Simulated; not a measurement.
# EuMn (CsCl type): the equilibrium volume

At what volume is EuMn (CsCl type) free of pressure? The start comes from a prototype table, not from a measured structure.

Method: DFT PBE+U (U_eff = 6 eV on Eu 4f), scalar-relativistic, plane waves, PAW.

1 further run of the same task is left out (it didn't finish). Runs told in other sessions of the task aren't counted.

## (1) The structure to begin with

It takes space group Pm-3m (No. 221, cubic). The conventional cell has a = 3.659 Å, b = 3.659 Å, c = 3.659 Å, α = 90.00°, β = 90.00°, γ = 90.00°. Eu (site symmetry m-3m) has 8 Mn at 3.17 Å in its first shell of neighbours. Mn (site symmetry m-3m) is surrounded by 8 Eu at 3.17 Å.

Structure file:

```
Eu Mn
1.0
     3.65931    0.00000    0.00000
     0.00000    3.65931    0.00000
     0.00000    0.00000    3.65931
Eu Mn
1 1
Direct
  0.00000 0.00000 0.00000
  0.50000 0.50000 0.50000
```

Starting moments: Eu 7.00; Mn 3.50 μB.

## (2) A coarse mesh, to find the state of the open shells

Input file input.yaml:

```yaml
crystal:
  lattice:
    - [3.65930571, 0.0, 0.0]
    - [0.0, 3.65930571, 0.0]
    - [0.0, 0.0, 3.65930571]
  atoms:
    - { symbol: Eu, position: [0.0, 0.0, 0.0], spin: 7.0 }
    - { symbol: Mn, position: [0.5, 0.5, 0.5], spin: 3.5 }
basis:
  ecutwfc: 420
  ecutrho_ratio: 4
kpoints:
  mp_grid: { grid: [4, 4, 4] }
hamiltonian:
  xc: pbe
  hubbard: { sites: [{ species: Eu, l: f, u_eff: 6.0 }] }
scf:
  occupations: { method: gaussian, width: 0.05 }
output:
  forces: true
  stress: true
  eigenvalues: true
  populations: true
  hubbard: { sites: [{ species: Eu, l: f }] }
magnetization:
  spin_polarized: true
```

The run is started by

```sh
$ dft run input.yaml --threads 2 --pin off --max-ram 2662MiB --backend cpu --events-out ev --progress --plain --runs-dir out
```

Standard output:

```text
Warning: RAYON_NUM_THREADS=2 ignored (pool sized by the plan → 2); use --threads N
Eu: projections on atomic orbitals take those of the free atom [Kr 4d10] 4f7 5s2 5p6 5d0 6s2, of charge +0.00 (hamiltonian.pseudopotentials.projection_atoms); the dataset's partial waves leave at most 1.0e-3 of an orbital's norm unspanned inside its sphere
Mn: projections on atomic orbitals take those of the free atom [Ne] 3s2 3p6 3d5 4s2, of charge +0.00 (hamiltonian.pseudopotentials.projection_atoms); the dataset's partial waves leave at most 9.0e-7 of an orbital's norm unspanned inside its sphere
Engine: dft, aarch64-unknown-linux-gnu
Pseudopotentials: kind: paw
Pseudopotential: Eu, paw, valence charge 17, recommended cutoff 420 eV (normal), Eu.paw
Pseudopotential: Mn, paw, valence charge 15, recommended cutoff 420 eV (normal), Mn.paw
Functional definition: PBE
  parameter kappa = 0.804
  parameter beta = 0.06672455060314922
  exchange = pbe_x(kappa = kappa, mu = beta*pi^2/3)
  correlation = pbe_c(beta = beta)
Crystal: 2 atoms, lattice volume = 49.000 Å³
Basis set: ecut = 420 eV, 949 PW (Γ), exchange–correlation on 50×50×50 points (8 copies of the dense FFT grid, shifted against one another)
Bands: 26, of which v1, the nominal top of the filled ones, is band 16 counted from 1 (15 counted from 0)
Symmetry: 48 space group operations
Space group: Pm-3m (ITA 221), of the structure as read, at distance tolerance 3.7e-5 Å
Magnetic group: BNS 221.92 (UNI 1594), of the structure as read, at distance tolerance 3.7e-5 Å
k-points: 10 of 64
Non-local potential: Eu, projectors of the file, l = 0: 3, l = 1: 2, l = 2: 2, l = 3: 3
Non-local potential: Mn, projectors of the file, l = 0: 3, l = 1: 2, l = 2: 3, l = 3: 1
PAW form: soft (Blöchl's): semilocal exchange-correlation on the pseudo side does not see the compensation charge
PAW one-centre angular grid: Eu, 590 points (default); XC on 64 Gauss nodes
PAW one-centre angular grid: Mn, 590 points (default); XC on 64 Gauss nodes
Initial density: superposition of atomic densities (chi_scale 0.1, normalization cell)
Starting moments: Σ|m| = 3.5 μB on 1 of 2 sites
Initial wavefunctions: pseudopotential atomic-orbital guess
Functional: x = pbe(κ = 0.804, μ = 0.2195149727645171), c = pbe(β = 0.06672455060314922)
SCF iter   1: F=—  HF=-12661.870676 eV  |F-HF|=—  |Δ(HF+E_count)|=         —  Δρ=5.51e-2 (↑5.51e-2 ↓3.49e-2)  dr2=1.29e0  dr2_m=5.63e-1  M=10.589 μB ∫|m|=10.590 μB  β_m=0.30  ethr=3.10e-3  ⟨swp⟩=4.5  Hψ=1888  notcnv=0
preconditioner: auto → Resta (q_TF=auto, 2.541 Å⁻¹)  ε∞=5.8  [insulator: Δε(μ)=0.081 eV  Ē_g=11.318 eV  σ=0.050 eV  W_gap=0.67  n_scr=18 (ndim 8)  ℏωp=24.9 eV  f_vac=0.000  D(μ)=3.90/eV (n_scr^D=32)  ε∞_Penn≈5.8]
spin=Collinear: Resta preconditioning applied to the charge; magnetization (m = ρ↑ − ρ↓) channel mixes plain (no charge-response kernel on spin).
SCF iter   2: F=—  HF=-12662.467114 eV  |F-HF|=—  |Δ(HF+E_count)|=   5.96e-1  Δρ=3.85e-2 (↑3.85e-2 ↓3.05e-2)  dr2=7.56e-1  dr2_m=3.43e-1  M=10.909 μB ∫|m|=10.909 μB  β_m=0.47  ethr=3.10e-3  ⟨swp⟩=2.9  Hψ=1111  notcnv=0  defer=1
SCF iter   3: F=—  HF=-12663.454381 eV  |F-HF|=—  |Δ(HF+E_count)|=   9.87e-1  Δρ=2.36e-2 (↑2.36e-2 ↓1.43e-2)  dr2=2.85e-1  dr2_m=9.23e-2  M=10.802 μB ∫|m|=10.803 μB  β_m=0.54  ethr=2.36e-3  ⟨swp⟩=3.0  Hψ=1133  notcnv=0
SCF iter   4: F=—  HF=-12663.756848 eV  |F-HF|=—  |Δ(HF+E_count)|=   3.02e-1  Δρ=1.35e-2 (↑1.35e-2 ↓6.79e-3)  dr2=9.74e-2  dr2_m=2.63e-2  M=10.951 μB ∫|m|=10.959 μB  β_m=0.55  ethr=8.92e-4  ⟨swp⟩=2.6  Hψ=1059  notcnv=0
SCF iter   5: F=—  HF=-12663.849084 eV  |F-HF|=—  |Δ(HF+E_count)|=   9.22e-2  Δρ=3.12e-3 (↑3.12e-3 ↓2.38e-3)  dr2=1.07e-2  dr2_m=1.48e-3  M=10.952 μB ∫|m|=10.969 μB  β_m=0.70  ethr=3.04e-4  ⟨swp⟩=3.4  Hψ=1128  notcnv=0  defer=1
SCF iter   6: F=—  HF=-12663.853047 eV  |F-HF|=—  |Δ(HF+E_count)|=   3.96e-3  Δρ=9.18e-4 (↑7.75e-4 ↓9.18e-4)  dr2=7.51e-4  dr2_m=9.40e-5  M=10.918 μB ∫|m|=10.942 μB  β_m=0.85  ethr=3.33e-5  ⟨swp⟩=2.6  Hψ=943  notcnv=0  defer=1
SCF iter   7: F=—  HF=-12663.854098 eV  |F-HF|=—  |Δ(HF+E_count)|=   1.05e-3  Δρ=1.19e-3 (↑1.19e-3 ↓5.03e-4)  dr2=1.03e-3  dr2_m=1.50e-4  M=10.910 μB ∫|m|=10.937 μB  β_m=0.85  ethr=2.35e-6  ⟨swp⟩=2.5  Hψ=952  notcnv=0  defer=1
Initial density: handed on by an earlier stage of this run
Starting moments: Σ|m| = 3.5 μB on 1 of 2 sites; this step starts from the density that it was given
SCF iter   1: F=—  HF=-12663.854117 eV  |F-HF|=—  |Δ(HF+E_count)|=         —  Δρ=1.33e-3 (↑1.33e-3 ↓5.18e-4)  dr2=1.24e-3  dr2_m=1.86e-4  M=10.910 μB ∫|m|=10.936 μB  ethr=3.13e-6  ⟨swp⟩=6.8  Hψ=2790  notcnv=0  defer=12
iteration 1: the SCF starts in the orbital order of the open f shells that the search before it chose, by its bands or by converging an SCF in each of two, with that order's moments; no other order was found more than 0.2 meV higher (one found slightly lower counts as degenerate)
preconditioner: auto → Resta (q_TF=auto, 2.541 Å⁻¹)  ε∞=6.0  [insulator: Δε(μ)=0.118 eV  Ē_g=11.150 eV  σ=0.050 eV  W_gap=0.70  n_scr=18 (ndim 8)  ℏωp=24.9 eV  f_vac=0.000  D(μ)=0.62/eV (n_scr^D=0)  ε∞_Penn≈6.0]
spin=Collinear: Resta preconditioning applied to the charge; magnetization (m = ρ↑ − ρ↓) channel mixes plain (no charge-response kernel on spin).
SCF iter   2: F=—  HF=-12663.857949 eV  |F-HF|=—  |Δ(HF+E_count)|=         —  Δρ=3.83e-3 (↑3.81e-3 ↓3.83e-3)  dr2=3.06e-2  dr2_m=5.25e-4  M=10.937 μB ∫|m|=10.963 μB  β_m=0.30  ethr=3.13e-6  ⟨swp⟩=2.3  Hψ=1200  notcnv=0  defer=1
Mixer restart at iter 2: flushing history
SCF iter   3: F=—  HF=-12663.854560 eV  |F-HF|=—  |Δ(HF+E_count)|=   3.39e-3  Δρ=1.55e-3 (↑1.55e-3 ↓1.36e-3)  dr2=2.94e-3  dr2_m=2.12e-5  M=10.909 μB ∫|m|=10.936 μB  β_m=0.27  ethr=3.13e-6  ⟨swp⟩=2.6  Hψ=1079  notcnv=0  defer=1
SCF iter   4: F=—  HF=-12663.854109 eV  |F-HF|=—  |Δ(HF+E_count)|=   4.51e-4  Δρ=3.68e-4 (↑3.68e-4 ↓2.33e-4)  dr2=2.58e-4  dr2_m=3.38e-6  M=10.914 μB ∫|m|=10.941 μB  β_m=0.35  ethr=3.13e-6  ⟨swp⟩=2.0  Hψ=912  notcnv=0  defer=1
SCF iter   5: F=—  HF=-12663.854037 eV  |F-HF|=—  |Δ(HF+E_count)|=   7.16e-5  Δρ=1.48e-4 (↑1.18e-4 ↓1.48e-4)  dr2=4.19e-5  dr2_m=1.14e-6  M=10.913 μB ∫|m|=10.940 μB  β_m=0.56  ethr=8.07e-7  ⟨swp⟩=2.8  Hψ=815  notcnv=0  defer=1
SCF iter   6: F=—  HF=-12663.854027 eV  |F-HF|=—  |Δ(HF+E_count)|=   1.04e-5  Δρ=1.16e-4 (↑7.95e-5 ↓1.16e-4)  dr2=1.03e-5  dr2_m=1.48e-6  M=10.912 μB ∫|m|=10.939 μB  β_m=0.78  ethr=1.31e-7  ⟨swp⟩=2.5  Hψ=765  notcnv=0  defer=1
SCF iter   7: F=—  HF=-12663.854031 eV  |F-HF|=—  |Δ(HF+E_count)|=   4.38e-6  Δρ=2.88e-5 (↑2.88e-5 ↓2.49e-5)  dr2=1.45e-6  dr2_m=3.40e-8  M=10.912 μB ∫|m|=10.939 μB  β_m=0.81  ethr=3.22e-8  ⟨swp⟩=2.0  Hψ=676  notcnv=0  defer=1
SCF iter   8: F=—  HF=-12675.636843 eV  |F-HF|=—  |Δ(HF+E_count)|=         —  Δρ=3.92e-1 (↑3.92e-1 ↓3.73e-1)  dr2=1.54e-1  dr2_m=6.58e1  M=3.624 μB ∫|m|=10.702 μB  β_m=1.00  ethr=4.54e-9  ⟨swp⟩=1.0  Hψ=528  notcnv=0  defer=1
Mixer restart at iter 8: flushing history
SCF iter   9: F=—  HF=-12664.468675 eV  |F-HF|=—  |Δ(HF+E_count)|=    1.12e1  Δρ=5.69e-2 (↑3.17e-2 ↓5.69e-2)  dr2=3.46e0  dr2_m=7.94e-2  M=3.695 μB ∫|m|=10.825 μB  β_m=0.81  ethr=1.56e-4  ⟨swp⟩=5.0  Hψ=1772  notcnv=0  defer=9
SCF iter  10: F=—  HF=-12667.356857 eV  |F-HF|=—  |Δ(HF+E_count)|=    2.89e0  Δρ=1.82e-1 (↑7.90e-2 ↓1.82e-1)  dr2=3.39e1  dr2_m=1.25e0  M=4.161 μB ∫|m|=10.331 μB  β_m=0.51  ethr=1.56e-4  ⟨swp⟩=4.2  Hψ=1626  notcnv=0  defer=87  recentre
SCF iter  11: F=—  HF=-12664.071585 eV  |F-HF|=—  |Δ(HF+E_count)|=    3.29e0  Δρ=2.69e-2 (↑1.34e-2 ↓2.69e-2)  dr2=9.23e-2  dr2_m=1.80e-1  M=3.469 μB ∫|m|=11.107 μB  β_m=0.40  ethr=1.56e-4  ⟨swp⟩=4.1  Hψ=1510  notcnv=0  defer=87
SCF iter  12: F=—  HF=-12664.075411 eV  |F-HF|=—  |Δ(HF+E_count)|=   3.83e-3  Δρ=2.02e-2 (↑1.50e-2 ↓2.02e-2)  dr2=1.30e-2  dr2_m=1.39e-1  M=3.469 μB ∫|m|=11.162 μB  β_m=0.08  ethr=1.56e-4  ⟨swp⟩=2.2  Hψ=779  notcnv=0  defer=88
SCF iter  13: F=—  HF=-12664.091222 eV  |F-HF|=—  |Δ(HF+E_count)|=   1.58e-2  Δρ=1.46e-2 (↑1.34e-2 ↓1.46e-2)  dr2=4.36e-3  dr2_m=8.72e-2  M=3.469 μB ∫|m|=11.231 μB  β_m=0.30  ethr=4.05e-5  ⟨swp⟩=1.9  Hψ=705  notcnv=0  defer=88
SCF iter  14: F=—  HF=-12664.050575 eV  |F-HF|=—  |Δ(HF+E_count)|=   4.06e-2  Δρ=2.23e-2 (↑2.05e-2 ↓2.23e-2)  dr2=5.78e-3  dr2_m=2.03e-1  M=3.469 μB ∫|m|=11.114 μB  β_m=0.35  ethr=1.36e-5  ⟨swp⟩=2.2  Hψ=954  notcnv=0  defer=88
SCF iter  15: F=—  HF=-12664.025593 eV  |F-HF|=—  |Δ(HF+E_count)|=   2.50e-2  Δρ=2.67e-2 (↑2.37e-2 ↓2.67e-2)  dr2=1.52e-2  dr2_m=2.81e-1  M=3.469 μB ∫|m|=11.059 μB  β_m=0.36  ethr=1.36e-5  ⟨swp⟩=2.0  Hψ=804  notcnv=0  defer=88
SCF iter  16: F=—  HF=-12664.002005 eV  |F-HF|=—  |Δ(HF+E_count)|=   2.36e-2  Δρ=3.04e-2 (↑2.62e-2 ↓3.04e-2)  dr2=2.45e-2  dr2_m=3.54e-1  M=3.469 μB ∫|m|=11.017 μB  β_m=0.02  ethr=1.36e-5  ⟨swp⟩=1.7  Hψ=648  notcnv=0  defer=88
SCF iter  17: F=—  HF=-12664.016579 eV  |F-HF|=—  |Δ(HF+E_count)|=   1.46e-2  Δρ=2.90e-2 (↑2.20e-2 ↓2.90e-2)  dr2=4.20e-2  dr2_m=2.87e-1  M=3.469 μB ∫|m|=11.024 μB  β_m=0.05  ethr=1.36e-5  ⟨swp⟩=2.0  Hψ=659  notcnv=0  defer=88
SCF iter  18: F=—  HF=-12664.156593 eV  |F-HF|=—  |Δ(HF+E_count)|=   1.40e-1  Δρ=4.02e-2 (↑4.02e-2 ↓9.13e-3)  dr2=6.30e-1  dr2_m=2.01e-1  M=3.622 μB ∫|m|=11.327 μB  β_m=0.07  ethr=1.36e-5  ⟨swp⟩=3.5  Hψ=1283  notcnv=0  defer=89
SCF iter  19: F=—  HF=-12664.118428 eV  |F-HF|=—  |Δ(HF+E_count)|=   3.82e-2  Δρ=7.16e-3 (↑7.16e-3 ↓2.06e-3)  dr2=1.79e-2  dr2_m=9.22e-3  M=3.469 μB ∫|m|=11.364 μB  β_m=0.11  ethr=1.36e-5  ⟨swp⟩=3.4  Hψ=1278  notcnv=0  defer=87
SCF iter  20: F=—  HF=-12664.118836 eV  |F-HF|=—  |Δ(HF+E_count)|=   4.08e-4  Δρ=1.54e-3 (↑1.40e-3 ↓1.54e-3)  dr2=1.46e-3  dr2_m=5.57e-4  M=3.469 μB ∫|m|=11.377 μB  β_m=0.56  ethr=1.36e-5  ⟨swp⟩=2.0  Hψ=914  notcnv=0  defer=87
SCF iter  21: F=—  HF=-12664.119463 eV  |F-HF|=—  |Δ(HF+E_count)|=   6.27e-4  Δρ=8.24e-4 (↑5.83e-4 ↓8.24e-4)  dr2=4.66e-4  dr2_m=1.09e-4  M=3.469 μB ∫|m|=11.375 μB  β_m=0.78  ethr=4.58e-6  ⟨swp⟩=2.0  Hψ=711  notcnv=0  defer=87
SCF iter  22: F=—  HF=-12664.119893 eV  |F-HF|=—  |Δ(HF+E_count)|=   4.30e-4  Δρ=2.92e-4 (↑2.92e-4 ↓1.77e-4)  dr2=6.22e-5  dr2_m=7.85e-6  M=3.469 μB ∫|m|=11.380 μB  β_m=0.89  ethr=1.46e-6  ⟨swp⟩=2.0  Hψ=697  notcnv=0  defer=88
SCF iter  23: F=—  HF=-12664.119941 eV  |F-HF|=—  |Δ(HF+E_count)|=   4.79e-5  Δρ=1.43e-4 (↑1.43e-4 ↓5.45e-5)  dr2=7.40e-6  dr2_m=2.79e-6  M=3.469 μB ∫|m|=11.382 μB  β_m=0.73  ethr=1.94e-7  ⟨swp⟩=2.0  Hψ=788  notcnv=0  defer=88
SCF iter  24: F=—  HF=-12664.119935 eV  |F-HF|=—  |Δ(HF+E_count)|=   5.84e-6  Δρ=3.90e-5 (↑3.90e-5 ↓3.36e-5)  dr2=2.30e-6  dr2_m=3.16e-8  M=3.469 μB ∫|m|=11.382 μB  β_m=0.87  ethr=2.31e-8  ⟨swp⟩=2.1  Hψ=758  notcnv=0  defer=88
SCF iter  25: F=—  HF=-12664.119935 eV  |F-HF|=—  |Δ(HF+E_count)|=   3.18e-7  Δρ=1.32e-5 (↑1.32e-5 ↓9.68e-6)  dr2=2.85e-8  dr2_m=5.14e-8  M=3.469 μB ∫|m|=11.381 μB  β_m=0.93  ethr=7.18e-9  ⟨swp⟩=2.1  Hψ=691  notcnv=0  defer=88
SCF iter  26: F=-12664.119935 eV  HF=-12664.119935 eV  |F-HF|=5.31e-8  |Δ(HF+E_count)|=   4.82e-8  Δρ=7.16e-6 (↑4.33e-6 ↓7.16e-6)  dr2=5.20e-8  dr2_m=3.02e-9  M=3.469 μB ∫|m|=11.381 μB  ethr=8.92e-11  ⟨swp⟩=8.7  Hψ=2703  notcnv=0
SCF 1 converged in 26 iterations: F = -12664.119935 eV  dr2 = 5.20e-8
SCF converged after 33 iterations (7 of them in the search for the orbital order of the open f shells)
Magnetization: 3.4688 μB (17.7344 up, 14.2656 down)
Absolute magnetization: 11.3812 μB (∫|ρ↑−ρ↓|, with the PAW one-centre terms)
Spin contamination: 3.9656 ħ² per cell (⟨S²⟩ above its minimum at these occupations)
Per-site moments (μB) at R_I (Å): [(7.005946614500848, 1.3072338283427989), (-3.9385748723012073, 1.3072338283427989)]
Free energy (F): -12664.119935 eV
Harris-Foulkes:  -12664.119935 eV  (|F-HF|=5.31e-8)
Internal energy: -12664.116284 eV  (E = F + TS)
E sigma→0 (E₀):  -12664.118110 eV
Entropy (-TS):   -0.003651 eV (-1.825 meV/atom)
Fermi energy:    11.988749 eV
--- Per-component energies (eV) ---
  E_band       = -274.385804
  E_kinetic    = 654.899151
  E_local      = -4015.983285  (includes V_loc(G=0)·N_el)
  E_nonlocal   = 724.879583
  E_hartree    = 1629.435949
  E_xc         = -289.483390
  E_vxc        = -346.407625  (∫ρ·V_xc dr)
  E_hubbard    = 0.259469  (on-site DFT+U / exact-exchange correction)
  E_vhub       = -20.277127  (the Hubbard potential's part of the band-sum identity)
  E_paw        = -7694.025590  (= ΣΔE_a)
  E_vpaw       = -530.359329  (= ΣTr[D̂ρ^β])
  E_aug_tail   = -0.000009  (compensation charges beyond the density's cutoff)
  E_ewald      = -3674.098162
  E_smearing   = -0.003651  (= −TS)
  E_closure    = 0.000000  (closes the sum)
  Σ components = -12664.119935   (vs F -12664.119935, Δ=0.00e0)
--- Forces (eV/Å), atoms counted from 1 ---
  atom   1  Eu    -0.00000000     0.00000000    -0.00000000
  atom   2  Mn     0.00000000    -0.00000000     0.00000000
  max |Σ_I F_I| component: 1.13e-28 eV/Å
--- Stress (GPa, compression-positive) ---
        3.850110      -0.000000      -0.000000
        0.000000       3.850110       0.000000
        0.000000       0.000000       3.850110
  P = ⅓ Tr σ = 3.8501 GPa (38.501 kbar)
--- Band table (eV; the first three rows and the last of 20) ---
  k-point 0 ↑: bands = ["-64.8681", "-33.6918", "-33.6918", "-33.6918", "-28.1096", "-6.8062", "-6.8062", "-6.8062", "6.8865", "10.1596", "10.1596", "10.1596", "10.1631", "10.1631", "10.1631", "10.2523", "10.7629", "10.7629", "13.3336", "13.3336", "13.3336", "14.9328", "14.9328", "18.3719", "18.3719", "18.3719"]
  k-point 1 ↑: bands = ["-64.8687", "-33.6948", "-33.6913", "-33.6913", "-28.0954", "-7.0705", "-6.7844", "-6.7844", "7.8505", "9.9616", "10.0708", "10.1458", "10.1458", "10.2057", "10.2327", "10.2327", "11.1171", "11.4248", "13.3332", "13.3332", "13.5267", "14.3268", "14.7149", "15.9522", "15.9522", "18.0139"]
  k-point 2 ↑: bands = ["-64.8691", "-33.6978", "-33.6908", "-33.6908", "-28.0804", "-7.3199", "-6.7629", "-6.7629", "9.7464", "9.8362", "9.8575", "10.1301", "10.1301", "10.1621", "10.3129", "10.3129", "10.5142", "12.5259", "13.1631", "13.4094", "13.4094", "13.7330", "13.9086", "14.7621", "14.7621", "17.9447"]
  k-point 9 ↓: bands = ["-68.9819", "-37.7401", "-37.7401", "-37.7401", "-24.8539", "-4.8070", "-4.8070", "-4.8070", "9.6022", "9.6022", "9.6022", "10.3122", "10.3122", "11.6573", "11.6573", "11.6573", "14.3018", "19.9392", "19.9392", "19.9392", "20.9567", "20.9567", "20.9567", "21.1923", "21.1923", "21.1923"]
Occupation matrices written to <dir>
--- Löwdin populations: 2 sites ---
  site symbol       q [e]    m [muB]
     0     Eu     17.6198     7.6172
     1     Mn     14.2893    -4.1745
  spilling = 0.002840 (of n_electrons = 32.000000)
--- Occupation matrices: 1 shell (run DFT+U table (all-electron-ortho-atomic); ε = 8.24e-4) ---
  Eu0 f_4F: site group Oh (m-3m)
  Eu0 f_4F up     Tr n = 6.9223  λ = 0.987 0.987 0.987 0.990 0.991 0.991 0.991  [3× z(x2-y2) 0.33 (T2u 1.00) T2u(1.00) | 4× z3 0.25 (T1u 0.75) T1u(0.75)]
  Eu0 f_4F dn     Tr n = 0.0097  λ = 0.001 0.001 0.001 0.001 0.001 0.001 0.002  [7× z3 0.14 (T1u 0.43) T1u(0.43)]
  Tr n, λ and their labels are of the run-group-symmetrised matrices; stabiliser: 48 of 96 elements of G0×{1,Θ} (closed), max defect 3.9e-15 at τ = 1.7e-4
```

Run time: 5.2 s. Hardware: 2 threads of Arm Neoverse V2, shared host; peak memory 0.4 GiB.

Read off: volume 24.500 Å³/atom, pressure 3.85 GPa, metallic, spin moments in the atoms' spheres Eu 7.01; Mn -3.94 μB.

(Part 1 of 4 ends here.)
